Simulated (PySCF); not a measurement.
# C₄H₇NSi: core binding energies at several levels of theory, part 2 of 4

PySCF 2.14.0. Atoms count from 0. Earlier steps stand in the parts before.

## (5) Core holes by ΔSCF: PBE0, X2C

What the job is given:

```
{"job": {"kind": "xps", "xc": "PBE0"}, "charge": 0, "multiplicity": 1}
C     -1.103861     1.593156     0.453844
C     -0.601739     0.392188     0.132090
C     -1.388320    -0.881784     0.236817
Si     1.160338     0.302767    -0.487881
C      2.097061    -0.894817     0.594058
N      2.633801    -1.653115     1.288623
H     -2.135848     1.704640     0.808935
H     -0.514284     2.512359     0.382988
H     -1.455479    -1.392301    -0.738290
H     -2.411028    -0.694852     0.597492
H     -0.902213    -1.589036     0.928963
H      1.843395     1.621441    -0.399009
H      1.254461    -0.254521    -1.867927
```

Level: delta-SCF UKS PBE0, pcX-2 on the ionised atom, pcseg-1 elsewhere, spin-free X2C.

The program printed:

```text
ground state, core basis on atom 0 (C), 154 functions
  cycle   1  E = -501.03074858  |g| = 4.01e-01
  cycle   2  E = -500.93997102  |g| = 7.48e-01
  cycle   3  E = -501.06967373  |g| = 1.54e-01
  cycle   4  E = -501.07493149  |g| = 3.65e-02
  cycle   5  E = -501.07524252  |g| = 7.82e-03
  cycle   6  E = -501.07525797  |g| = 2.74e-03
  cycle   7  E = -501.07526036  |g| = 8.93e-04
  cycle   8  E = -501.07526127  |g| = 1.84e-04
  E(ground) = -501.07538544 Eh
hole in C 1s of atom 0
  cycle   1  E = -489.82964239  |g| = 1.51e+00
  cycle   2  E = -489.28047484  |g| = 1.72e+00
  cycle   3  E = -490.36324862  |g| = 3.06e-01
  cycle   4  E = -490.39406353  |g| = 1.72e-01
  cycle   5  E = -490.40472671  |g| = 8.62e-02
  cycle   6  E = -490.40790635  |g| = 2.23e-02
  cycle   7  E = -490.40818206  |g| = 5.43e-03
  cycle   8  E = -490.40822306  |g| = 3.56e-03
  cycle   9  E = -490.40824523  |g| = 1.55e-03
  cycle  10  E = -490.40825519  |g| = 8.19e-04
  cycle  11  E = -490.40825488  |g| = 2.05e-04
  E(ion) = -490.40834548 Eh   <S^2> = 0.7796   hole on atom = 1.000   binding energy = 290.265 eV
ground state, core basis on atom 1 (C), 154 functions
  cycle   1  E = -501.07728657  |g| = 5.98e-02
  cycle   2  E = -501.07709059  |g| = 3.39e-02
  cycle   3  E = -501.07707086  |g| = 3.50e-02
  cycle   4  E = -501.07737905  |g| = 5.28e-03
  cycle   5  E = -501.07738476  |g| = 5.33e-04
  cycle   6  E = -501.07738486  |g| = 1.16e-04
  E(ground) = -501.07729760 Eh
hole in C 1s of atom 1
  cycle   1  E = -489.82616989  |g| = 1.53e+00
  cycle   2  E = -489.12426224  |g| = 1.85e+00
  cycle   3  E = -490.32162338  |g| = 4.30e-01
  cycle   4  E = -490.36247144  |g| = 3.02e-01
  cycle   5  E = -490.39996811  |g| = 1.19e-01
  cycle   6  E = -490.40600093  |g| = 2.61e-02
  cycle   7  E = -490.40641551  |g| = 5.90e-03
  cycle   8  E = -490.40649471  |g| = 4.05e-03
  cycle   9  E = -490.40655268  |g| = 2.29e-03
  cycle  10  E = -490.40658062  |g| = 8.38e-04
  cycle  11  E = -490.40658178  |g| = 2.66e-04
  E(ion) = -490.40658094 Eh   <S^2> = 0.7932   hole on atom = 1.000   binding energy = 290.365 eV
ground state, core basis on atom 2 (C), 154 functions
  cycle   1  E = -501.07384990  |g| = 5.97e-02
  cycle   2  E = -501.07378244  |g| = 2.49e-02
  cycle   3  E = -501.07377658  |g| = 2.51e-02
  cycle   4  E = -501.07392777  |g| = 4.79e-03
  cycle   5  E = -501.07393516  |g| = 5.47e-04
  cycle   6  E = -501.07393530  |g| = 2.36e-04
  E(ground) = -501.07388652 Eh
hole in C 1s of atom 2
  cycle   1  E = -489.83808554  |g| = 1.51e+00
  cycle   2  E = -489.47469435  |g| = 1.59e+00
  cycle   3  E = -490.34185675  |g| = 3.23e-01
  cycle   4  E = -490.35741725  |g| = 2.57e-01
  cycle   5  E = -490.38904582  |g| = 5.59e-02
  cycle   6  E = -490.39009448  |g| = 2.85e-02
  cycle   7  E = -490.39046626  |g| = 4.44e-03
  cycle   8  E = -490.39047959  |g| = 1.77e-03
  cycle   9  E = -490.39048256  |g| = 6.36e-04
  cycle  10  E = -490.39048407  |g| = 2.16e-04
  E(ion) = -490.39049414 Eh   <S^2> = 0.7628   hole on atom = 1.000   binding energy = 290.710 eV
ground state, core basis on atom 3 (Si), 165 functions
  cycle   1  E = -501.14156175  |g| = 2.08e-01
  cycle   2  E = -501.14152291  |g| = 3.50e-02
  cycle   3  E = -501.14097857  |g| = 5.83e-02
  cycle   4  E = -501.14169123  |g| = 1.44e-02
  cycle   5  E = -501.14173305  |g| = 1.48e-03
  cycle   6  E = -501.14173223  |g| = 1.94e-04
  E(ground) = -501.14175408 Eh
hole in Si 1s of atom 3
  cycle   1  E = -432.24987289  |g| = 4.39e+00
  cycle   2  E = -432.44691439  |g| = 2.01e+00
  cycle   3  E = -432.67838130  |g| = 1.14e+00
  cycle   4  E = -433.16076528  |g| = 6.08e-01
  cycle   5  E = -433.31588539  |g| = 1.53e-01
  cycle   6  E = -433.32649046  |g| = 5.02e-02
  cycle   7  E = -433.32766845  |g| = 1.70e-02
  cycle   8  E = -433.32780996  |g| = 4.39e-03
  cycle   9  E = -433.32782171  |g| = 8.85e-04
  cycle  10  E = -433.32782192  |g| = 2.66e-04
  E(ion) = -433.32784437 Eh   <S^2> = 0.7518   hole on atom = 1.000   binding energy = 1845.310 eV
hole in Si 2p of atom 3
  cycle   1  E = -496.85981180  |g| = 1.22e+00
  cycle   2  E = -496.71740408  |g| = 1.10e+00
  cycle   3  E = -497.00272914  |g| = 6.31e-01
  cycle   4  E = -497.17835229  |g| = 1.52e-01
  cycle   5  E = -497.18703820  |g| = 5.68e-02
  cycle   6  E = -497.18855481  |g| = 2.08e-02
  cycle   7  E = -497.18877015  |g| = 4.96e-03
  cycle   8  E = -497.18878369  |g| = 1.05e-03
  cycle   9  E = -497.18878395  |g| = 4.89e-04
  E(ion) = -497.18881734 Eh   <S^2> = 0.7524   hole on atom = 1.002   binding energy = 107.565 eV
  2p3/2 = 107.319 eV   2p1/2 = 107.936 eV
ground state, core basis on atom 4 (C), 154 functions
  cycle   1  E = -501.07919091  |g| = 6.11e-02
  cycle   2  E = -501.07889386  |g| = 4.32e-02
  cycle   3  E = -501.07873928  |g| = 5.12e-02
  cycle   4  E = -501.07930839  |g| = 4.17e-03
  cycle   5  E = -501.07931271  |g| = 9.08e-04
  cycle   6  E = -501.07931301  |g| = 2.00e-04
  E(ground) = -501.07931110 Eh
hole in C 1s of atom 4
  cycle   1  E = -489.83235037  |g| = 1.51e+00
  cycle   2  E = -486.60191868  |g| = 2.51e+00
  cycle   3  E = -489.90861202  |g| = 8.68e-01
  cycle   4  E = -490.20119257  |g| = 6.54e-01
  cycle   5  E = -490.35318309  |g| = 2.16e-01
  cycle   6  E = -490.37242563  |g| = 5.72e-02
  cycle   7  E = -490.37433276  |g| = 1.17e-02
  cycle   8  E = -490.37450133  |g| = 8.61e-03
  cycle   9  E = -490.37459166  |g| = 5.37e-03
  cycle  10  E = -490.37467606  |g| = 2.97e-03
  cycle  11  E = -490.37471058  |g| = 1.17e-03
  cycle  12  E = -490.37471293  |g| = 4.76e-04
  E(ion) = -490.37467853 Eh   <S^2> = 0.8009   hole on atom = 1.000   binding energy = 291.288 eV
ground state, core basis on atom 5 (N), 154 functions
  cycle   1  E = -501.08697006  |g| = 7.81e-02
  cycle   2  E = -501.08577975  |g| = 8.18e-02
  cycle   3  E = -501.08651870  |g| = 5.68e-02
  cycle   4  E = -501.08721016  |g| = 3.11e-03
  cycle   5  E = -501.08721143  |g| = 6.58e-04
  cycle   6  E = -501.08721110  |g| = 1.13e-04
  E(ground) = -501.08726013 Eh
hole in N 1s of atom 5
  cycle   1  E = -485.51566190  |g| = 1.85e+00
  cycle   2  E = -482.11299154  |g| = 2.71e+00
  cycle   3  E = -485.68632084  |g| = 8.95e-01
  cycle   4  E = -486.09699669  |g| = 5.31e-01
  cycle   5  E = -486.19008309  |g| = 2.55e-01
  cycle   6  E = -486.21300377  |g| = 5.07e-02
  cycle   7  E = -486.21447506  |g| = 2.06e-02
  cycle   8  E = -486.21469442  |g| = 1.04e-02
  cycle   9  E = -486.21477382  |g| = 4.17e-03
  cycle  10  E = -486.21480023  |g| = 2.11e-03
  cycle  11  E = -486.21481288  |g| = 8.95e-04
  cycle  12  E = -486.21481385  |g| = 3.09e-04
  E(ion) = -486.21483437 Eh   <S^2> = 0.7891   hole on atom = 1.000   binding energy = 404.699 eV
```

Run time: 60 s. Hardware: 1 thread of Arm Neoverse V2, shared host; peak memory 0.7 GiB.

The holes in one table. −ε is the ground-state orbital energy:

| hole | stands for | environment | ΔSCF (eV; 2p as the shell's mean) | −ε (eV) | ⟨S²⟩ |
| --- | --- | --- | --- | --- | --- |
| C1s on C0 | C0 | terminal =CH2 carbon | 290.26 | 279.0 | 0.780 |
| C1s on C1 | C1 | fully substituted alkene carbon | 290.36 | 279.2 | 0.793 |
| C1s on C2 | C2 | allylic methyl carbon | 290.71 | 278.8 | 0.763 |
| Si1s on Si3 | Si3 | silicon bonded to 2 C, 2 H | 1845.31 | 1807.6 | 0.752 |
| Si2p on Si3 | Si3 | silicon bonded to 2 C, 2 H | 107.52 | 100.5 | 0.752 |
| C1s on C4 | C4 | nitrile carbon | 291.29 | 279.1 | 0.801 |
| N1s on N5 | N5 | nitrile nitrogen | 404.70 | 391.8 | 0.789 |

With the spin-orbit splitting: Si3 2p3/2 107.32, 2p1/2 107.94 eV. The table gives each 2p level as the mean over the whole 2p shell (two parts 2p3/2, one part 2p1/2), which differs a little from the single hole in the log.

## (6) Core-electron binding energies: PBE, X2C

Settings changed since step 5:

```diff
@@ -1,2 +1,2 @@
-{"job": {"kind": "xps", "xc": "PBE0"}, "charge": 0, "multiplicity": 1}
+{"job": {"kind": "xps", "xc": "PBE"}, "charge": 0, "multiplicity": 1}
 C     -1.103861     1.593156     0.453844
```

Method: delta-SCF UKS PBE, pcX-2 on the ionised atom, pcseg-1 elsewhere, spin-free X2C.

The program printed:

```text
ground state, core basis on atom 0 (C), 154 functions
  cycle   1  E = -500.96267263  |g| = 5.10e-01
  cycle   2  E = -500.74875911  |g| = 1.04e+00
  cycle   3  E = -500.99927545  |g| = 3.95e-01
  cycle   4  E = -501.03448217  |g| = 5.81e-02
  cycle   5  E = -501.03528358  |g| = 2.05e-02
  cycle   6  E = -501.03537709  |g| = 9.37e-03
  cycle   7  E = -501.03539862  |g| = 3.55e-03
  cycle   8  E = -501.03540407  |g| = 6.42e-04
  cycle   9  E = -501.03540220  |g| = 1.63e-04
  E(ground) = -501.03555990 Eh
hole in C 1s of atom 0
  cycle   1  E = -489.80516123  |g| = 1.52e+00
  cycle   2  E = -486.84223765  |g| = 2.49e+00
  cycle   3  E = -489.34956399  |g| = 1.38e+00
  cycle   4  E = -490.23170859  |g| = 5.79e-01
  cycle   5  E = -490.30265769  |g| = 3.99e-01
  cycle   6  E = -490.37246324  |g| = 1.52e-01
  cycle   7  E = -490.38288067  |g| = 3.74e-02
  cycle   8  E = -490.38358144  |g| = 1.09e-02
  cycle   9  E = -490.38364777  |g| = 1.89e-03
  cycle  10  E = -490.38365071  |g| = 9.41e-04
  cycle  11  E = -490.38365091  |g| = 3.59e-04
  E(ion) = -490.38375720 Eh   <S^2> = 0.7697   hole on atom = 1.000   binding energy = 289.850 eV
ground state, core basis on atom 1 (C), 154 functions
  cycle   1  E = -501.03685406  |g| = 7.45e-02
  cycle   2  E = -501.03595778  |g| = 6.25e-02
  cycle   3  E = -501.03556909  |g| = 7.31e-02
  cycle   4  E = -501.03693538  |g| = 1.71e-02
  cycle   5  E = -501.03700322  |g| = 3.27e-03
  cycle   6  E = -501.03700635  |g| = 2.64e-04
  E(ground) = -501.03686527 Eh
hole in C 1s of atom 1
  cycle   1  E = -489.79925329  |g| = 1.54e+00
  cycle   2  E = -485.93490215  |g| = 2.75e+00
  cycle   3  E = -489.36852262  |g| = 1.36e+00
  cycle   4  E = -490.21022017  |g| = 6.16e-01
  cycle   5  E = -490.29718874  |g| = 4.02e-01
  cycle   6  E = -490.36209346  |g| = 1.85e-01
  cycle   7  E = -490.37866118  |g| = 4.03e-02
  cycle   8  E = -490.37949477  |g| = 1.18e-02
  cycle   9  E = -490.37957555  |g| = 2.02e-03
  cycle  10  E = -490.37957879  |g| = 1.23e-03
  cycle  11  E = -490.37958218  |g| = 5.53e-04
  cycle  12  E = -490.37958117  |g| = 2.33e-04
  E(ion) = -490.37954841 Eh   <S^2> = 0.7763   hole on atom = 1.000   binding energy = 290.000 eV
ground state, core basis on atom 2 (C), 154 functions
  cycle   1  E = -501.03404161  |g| = 7.39e-02
  cycle   2  E = -501.03375548  |g| = 3.91e-02
  cycle   3  E = -501.03331178  |g| = 5.62e-02
  cycle   4  E = -501.03408950  |g| = 1.41e-02
  cycle   5  E = -501.03413788  |g| = 2.57e-03
  cycle   6  E = -501.03413968  |g| = 6.91e-04
  cycle   7  E = -501.03414078  |g| = 1.36e-04
  E(ground) = -501.03405919 Eh
hole in C 1s of atom 2
  cycle   1  E = -489.81020829  |g| = 1.52e+00
  cycle   2  E = -488.78216125  |g| = 2.05e+00
  cycle   3  E = -490.21518692  |g| = 5.41e-01
  cycle   4  E = -490.17245223  |g| = 6.07e-01
  cycle   5  E = -490.34945805  |g| = 1.79e-01
  cycle   6  E = -490.36102259  |g| = 8.54e-02
  cycle   7  E = -490.36442613  |g| = 1.16e-02
  cycle   8  E = -490.36449528  |g| = 4.02e-03
  cycle   9  E = -490.36450397  |g| = 8.20e-04
  cycle  10  E = -490.36450431  |g| = 2.38e-04
  E(ion) = -490.36449597 Eh   <S^2> = 0.7604   hole on atom = 1.000   binding energy = 290.334 eV
ground state, core basis on atom 3 (Si), 165 functions
  cycle   1  E = -501.10214630  |g| = 2.67e-01
  cycle   2  E = -501.10164926  |g| = 6.44e-02
  cycle   3  E = -501.09608179  |g| = 1.66e-01
  cycle   4  E = -501.10222642  |g| = 3.06e-02
  cycle   5  E = -501.10239946  |g| = 5.38e-03
  cycle   6  E = -501.10240787  |g| = 2.09e-03
  cycle   7  E = -501.10240819  |g| = 4.43e-04
  E(ground) = -501.10244558 Eh
hole in Si 1s of atom 3
  cycle   1  E = -432.24596934  |g| = 4.42e+00
  cycle   2  E = -431.15066450  |g| = 2.77e+00
  cycle   3  E = -430.98343048  |g| = 2.03e+00
  cycle   4  E = -432.88830943  |g| = 9.72e-01
  cycle   5  E = -433.22505822  |g| = 4.60e-01
  cycle   6  E = -433.31962148  |g| = 1.58e-01
  cycle   7  E = -433.33062977  |g| = 7.30e-02
  cycle   8  E = -433.33318442  |g| = 2.87e-02
  cycle   9  E = -433.33362299  |g| = 5.57e-03
  cycle  10  E = -433.33364053  |g| = 1.22e-03
  cycle  11  E = -433.33364199  |g| = 3.74e-04
  E(ion) = -433.33368050 Eh   <S^2> = 0.7514   hole on atom = 1.000   binding energy = 1844.082 eV
hole in Si 2p of atom 3
  cycle   1  E = -496.83171602  |g| = 1.23e+00
  cycle   2  E = -495.90564392  |g| = 1.70e+00
  cycle   3  E = -496.57400380  |g| = 1.10e+00
  cycle   4  E = -497.11683638  |g| = 3.21e-01
  cycle   5  E = -497.15047715  |g| = 1.54e-01
  cycle   6  E = -497.16113045  |g| = 7.34e-02
  cycle   7  E = -497.16383082  |g| = 2.39e-02
  cycle   8  E = -497.16413120  |g| = 7.13e-03
  cycle   9  E = -497.16415305  |g| = 2.44e-03
  cycle  10  E = -497.16415681  |g| = 4.75e-04
  E(ion) = -497.16421058 Eh   <S^2> = 0.7516   hole on atom = 1.002   binding energy = 107.165 eV
  2p3/2 = 106.912 eV   2p1/2 = 107.537 eV
ground state, core basis on atom 4 (C), 154 functions
  cycle   1  E = -501.03884189  |g| = 7.69e-02
  cycle   2  E = -501.03734694  |g| = 8.66e-02
  cycle   3  E = -501.03696806  |g| = 9.70e-02
  cycle   4  E = -501.03902284  |g| = 1.17e-02
  cycle   5  E = -501.03906013  |g| = 3.37e-03
  cycle   6  E = -501.03906260  |g| = 9.73e-04
  cycle   7  E = -501.03906312  |g| = 2.49e-04
  E(ground) = -501.03905261 Eh
hole in C 1s of atom 4
  cycle   1  E = -489.80719434  |g| = 1.52e+00
  cycle   2  E = -483.96982931  |g| = 2.87e+00
  cycle   3  E = -485.22361310  |g| = 2.11e+00
  cycle   4  E = -490.01051880  |g| = 8.98e-01
  cycle   5  E = -488.72069709  |g| = 1.25e+00
  cycle   6  E = -490.33256835  |g| = 2.14e-01
  cycle   7  E = -490.33583229  |g| = 1.82e-01
  cycle   8  E = -490.35177948  |g| = 5.62e-02
  cycle   9  E = -490.35332476  |g| = 1.61e-02
  cycle  10  E = -490.35346295  |g| = 4.65e-03
  cycle  11  E = -490.35347584  |g| = 2.10e-03
  cycle  12  E = -490.35347999  |g| = 9.99e-04
  cycle  13  E = -490.35348099  |g| = 4.33e-04
  E(ion) = -490.35344746 Eh   <S^2> = 0.7769   hole on atom = 1.000   binding energy = 290.770 eV
ground state, core basis on atom 5 (N), 154 functions
  cycle   1  E = -501.04677657  |g| = 9.83e-02
  cycle   2  E = -501.04182087  |g| = 1.57e-01
  cycle   3  E = -501.04514453  |g| = 9.65e-02
  cycle   4  E = -501.04716231  |g| = 8.57e-03
  cycle   5  E = -501.04718305  |g| = 2.05e-03
  cycle   6  E = -501.04718283  |g| = 3.92e-04
  E(ground) = -501.04724226 Eh
hole in N 1s of atom 5
  cycle   1  E = -485.49206776  |g| = 1.86e+00
  cycle   2  E = -480.57482312  |g| = 2.98e+00
  cycle   3  E = -481.92482259  |g| = 1.95e+00
  cycle   4  E = -486.08075662  |g| = 4.77e-01
  cycle   5  E = -485.98277749  |g| = 6.61e-01
  cycle   6  E = -486.18671994  |g| = 1.08e-01
  cycle   7  E = -486.19027036  |g| = 6.32e-02
  cycle   8  E = -486.19156712  |g| = 3.46e-02
  cycle   9  E = -486.19225496  |g| = 7.72e-03
  cycle  10  E = -486.19228870  |g| = 1.60e-03
  cycle  11  E = -486.19229203  |g| = 7.38e-04
  cycle  12  E = -486.19229116  |g| = 4.55e-04
  E(ion) = -486.19233192 Eh   <S^2> = 0.7752   hole on atom = 1.000   binding energy = 404.223 eV
```

Run time: 31 s. Hardware: 1 thread of Arm Neoverse V2, shared host; peak memory 0.65 GiB.

The holes in one table. −ε is the ground-state orbital energy:

| hole | stands for | environment | ΔSCF (eV; 2p as the shell's mean) | −ε (eV) | ⟨S²⟩ |
| --- | --- | --- | --- | --- | --- |
| C1s on C0 | C0 | terminal =CH2 carbon | 289.85 | 269.7 | 0.770 |
| C1s on C1 | C1 | fully substituted alkene carbon | 290.00 | 269.9 | 0.776 |
| C1s on C2 | C2 | allylic methyl carbon | 290.33 | 269.5 | 0.760 |
| Si1s on Si3 | Si3 | silicon bonded to 2 C, 2 H | 1844.08 | 1784.4 | 0.751 |
| Si2p on Si3 | Si3 | silicon bonded to 2 C, 2 H | 107.12 | 94.9 | 0.752 |
| C1s on C4 | C4 | nitrile carbon | 290.77 | 269.7 | 0.777 |
| N1s on N5 | N5 | nitrile nitrogen | 404.22 | 380.8 | 0.775 |

With the spin-orbit splitting: Si3 2p3/2 106.91, 2p1/2 107.54 eV. The table gives each 2p level as the mean over the whole 2p shell (two parts 2p3/2, one part 2p1/2), which differs a little from the single hole in the log.

(Part 2 of 4 ends here.)
